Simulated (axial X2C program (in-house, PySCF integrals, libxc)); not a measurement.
# CoF⁻: properties at the nuclei

Aim: properties at the nuclei of CoF⁻, with spin–orbit coupling in the Hamiltonian from the start.

Program: an in-house X2C program for linear molecules on PySCF integrals. Level of theory: two-component X2C with atomic mean-field terms, Co dyall-acv3z, F dyall-av3z. These are calculated values, not measurements.

**1. Input**

The input, task.json:

```json
{
 "zs": [
  27,
  9
 ],
 "q": -1,
 "bas": [
  "dyall-acv3z",
  "dyall-av3z"
 ],
 "r0": 1.75,
 "levels": [
  "PBE0",
  "HF",
  "TPSSh",
  "PBE",
  "BP86"
 ],
 "nst": 3
}
```

Keys: zs atomic numbers; q charge; bas basis sets; r0 starting distance in Å; levels methods (HF also brings MP2); nst determinants followed.

Launch:

```console
> python soeom.py task.json out
```

Nuclei are Gaussian, cores are contracted, and the Gaunt term is on.

**2. Expectation values, lowest determinant**

R = 1.831 Å. State: Ω = 9/2 (excess of +ω over −ω: ω = 1/2, ω = 3/2, ω = 5/2).

Output of the PBE0 run:

```text
two-component X2C + atomic mean field  PBE0
basis functions 178  fitting functions 924  grid points 5078
iter        total energy     max residual
   1      -1492.636641232     2.31e-05
   2      -1492.636641236     1.86e-05
   3      -1492.636641239     1.41e-05
   4      -1492.636641242     5.65e-06
   5      -1492.636641242     2.32e-06
converged
one-electron -2216.04657999  Coulomb 723.85285424  exact exchange -17.18206064  xc functional -53.08775812  nuclear repulsion 70.22941685  atomic mean-field constant -0.40251358
```

The highest occupied spinor is 62% Co s, 24% Co d, 6% F p.

| level | Eeff magnitude (GV/cm) | Ws magnitude Co (kHz) | A∥/gI Co (MHz) | qzz Co (a.u.) | A∥/gI F (MHz) | qzz F (a.u.) |
| --- | --- | --- | --- | --- | --- | --- |
| PBE0 | 0.212 | 0.0295 | 394 | -0.64 | 17.9 | 0.64 |
| HF | 0.00749 | 0.00694 | 437 | -0.49 | 11.3 | 0.39 |
| TPSSh | 0.294 | 0.0369 | 399 | -0.86 | 19.4 | 0.69 |
| PBE | 0.337 | 0.0405 | 417 | -0.88 | 21.9 | 0.70 |
| BP86 | 0.364 | 0.0431 | 423 | -0.89 | 21.8 | 0.69 |

Eeff is the effective electric field on the electron dipole moment in this Ω state and Ws the scalar–pseudoscalar constant (defined with the proton number Z and per Ω); A∥ is the parallel hyperfine constant, which follows by multiplying with the nuclear g factor gI = μI/(I μN); qzz is the electric field gradient, eQq0 = 234.96 MHz × Q/barn × qzz. The operators were transformed with the bare-nucleus X2C matrices.

**3. Expectation values, a higher determinant**

R = 1.831 Å. State: Ω = 3/2 (excess of +ω over −ω: ω = 3/2), 0.18 eV above the lowest in the PBE0 search for states (made at or near this distance, with looser thresholds).

Output of the PBE0 run:

```text
two-component X2C + atomic mean field  PBE0
basis functions 178  fitting functions 924  grid points 5078
iter        total energy     max residual
   1      -1492.630097896     5.21e-05
   2      -1492.630097969     9.41e-05
   3      -1492.630098022     5.63e-05
   4      -1492.630098044     1.06e-05
   5      -1492.630098050     9.28e-06
   6      -1492.630098053     7.57e-06
   7      -1492.630098056     2.08e-06
   8      -1492.630098056     8.38e-07
converged
one-electron -2216.02220686  Coulomb 723.83362435  exact exchange -17.18165231  xc functional -53.08676651  nuclear repulsion 70.22941685  atomic mean-field constant -0.40251358
```

The highest occupied spinor is 67% Co s, 20% Co p, 8% F p.

| level | Eeff magnitude (GV/cm) | Ws magnitude Co (kHz) | A∥/gI Co (MHz) | qzz Co (a.u.) | A∥/gI F (MHz) | qzz F (a.u.) |
| --- | --- | --- | --- | --- | --- | --- |
| PBE0 | 0.212 | 0.0905 | 858 | -0.66 | -4.64 | 0.64 |
| HF | 0.383 | 0.129 | 721 | -0.49 | -4.55 | 0.39 |
| TPSSh | 0.291 | 0.112 | 816 | -0.88 | -0.262 | 0.69 |
| PBE | 0.332 | 0.124 | 745 | -0.89 | 5.84 | 0.70 |
| BP86 | 0.358 | 0.132 | 728 | -0.91 | 7.36 | 0.69 |

**4. Expectation values, a higher determinant**

R = 1.831 Å. State: Ω = 5/2 (excess of +ω over −ω: ω = 5/2), 0.26 eV above the lowest in the PBE0 search for states (made at or near this distance, with looser thresholds).

Output of the PBE0 run:

```text
two-component X2C + atomic mean field  PBE0
basis functions 178  fitting functions 924  grid points 5078
iter        total energy     max residual
   1      -1492.627094767     4.68e-05
   2      -1492.627094860     3.56e-05
   3      -1492.627094872     4.26e-05
   4      -1492.627094889     1.01e-05
   5      -1492.627094892     9.14e-06
   6      -1492.627094895     3.93e-06
   7      -1492.627094896     3.16e-06
converged
one-electron -2216.02521604  Coulomb 723.83172530  exact exchange -17.17397803  xc functional -53.08652939  nuclear repulsion 70.22941685  atomic mean-field constant -0.40251358
```

The highest occupied spinor is 67% Co s, 20% Co p, 8% F p.

| level | Eeff magnitude (GV/cm) | Ws magnitude Co (kHz) | A∥/gI Co (MHz) | qzz Co (a.u.) | A∥/gI F (MHz) | qzz F (a.u.) |
| --- | --- | --- | --- | --- | --- | --- |
| PBE0 | 0.214 | 0.0545 | 300 | -0.64 | 5.29 | 0.64 |
| HF | 0.645 | 0.122 | 371 | -0.46 | 5.3 | 0.39 |
| TPSSh | 0.292 | 0.0672 | 317 | -0.85 | 3.06 | 0.68 |
| PBE | 0.333 | 0.0741 | 359 | -0.85 | -0.0349 | 0.70 |
| BP86 | 0.358 | 0.0788 | 370 | -0.87 | -0.938 | 0.69 |

**5. Summary of results**

```
                                        quantity                                                      value
                              lowest determinant  Ω = 9/2 (excess of +ω over −ω: ω = 1/2, ω = 3/2, ω = 5/2)
                    Eeff magnitude (GV/cm), PBE0                                                      0.212
                     Ws magnitude Co (kHz), PBE0                                                     0.0295
                            A∥/gI Co (MHz), PBE0                                                        394
                             qzz Co (a.u.), PBE0                                                      -0.64
                              higher determinant                    Ω = 3/2 (excess of +ω over −ω: ω = 3/2)
Eeff magnitude (GV/cm), PBE0, higher determinant                                                      0.212
 Ws magnitude Co (kHz), PBE0, higher determinant                                                     0.0905
        A∥/gI Co (MHz), PBE0, higher determinant                                                        858
         qzz Co (a.u.), PBE0, higher determinant                                                      -0.66
                              higher determinant                    Ω = 5/2 (excess of +ω over −ω: ω = 5/2)
Eeff magnitude (GV/cm), PBE0, higher determinant                                                      0.214
 Ws magnitude Co (kHz), PBE0, higher determinant                                                     0.0545
        A∥/gI Co (MHz), PBE0, higher determinant                                                        300
         qzz Co (a.u.), PBE0, higher determinant                                                      -0.64
```

In words: In the first state, the effective field runs from 0.00749 to 0.364 GV/cm over the mean-field levels, so the levels don't agree on it. The expectation values come from single determinants, which for open shells can mix terms of unlike spin or miss the lowest Ω, so a determinant need not be a state. Eeff is the effective electric field on the electron dipole moment in this Ω state and Ws the scalar–pseudoscalar constant (defined with the proton number Z and per Ω); A∥ is the parallel hyperfine constant, which follows by multiplying with the nuclear g factor gI = μI/(I μN); qzz is the electric field gradient, eQq0 = 234.96 MHz × Q/barn × qzz. The operators were transformed with the bare-nucleus X2C matrices.

Time and hardware: 3 timed runs behind this (inputs of 2 atoms) needed 3.3 to 4 s of wall time each, on one thread of Arm Neoverse V2. The hosts were shared, so the times are rough.
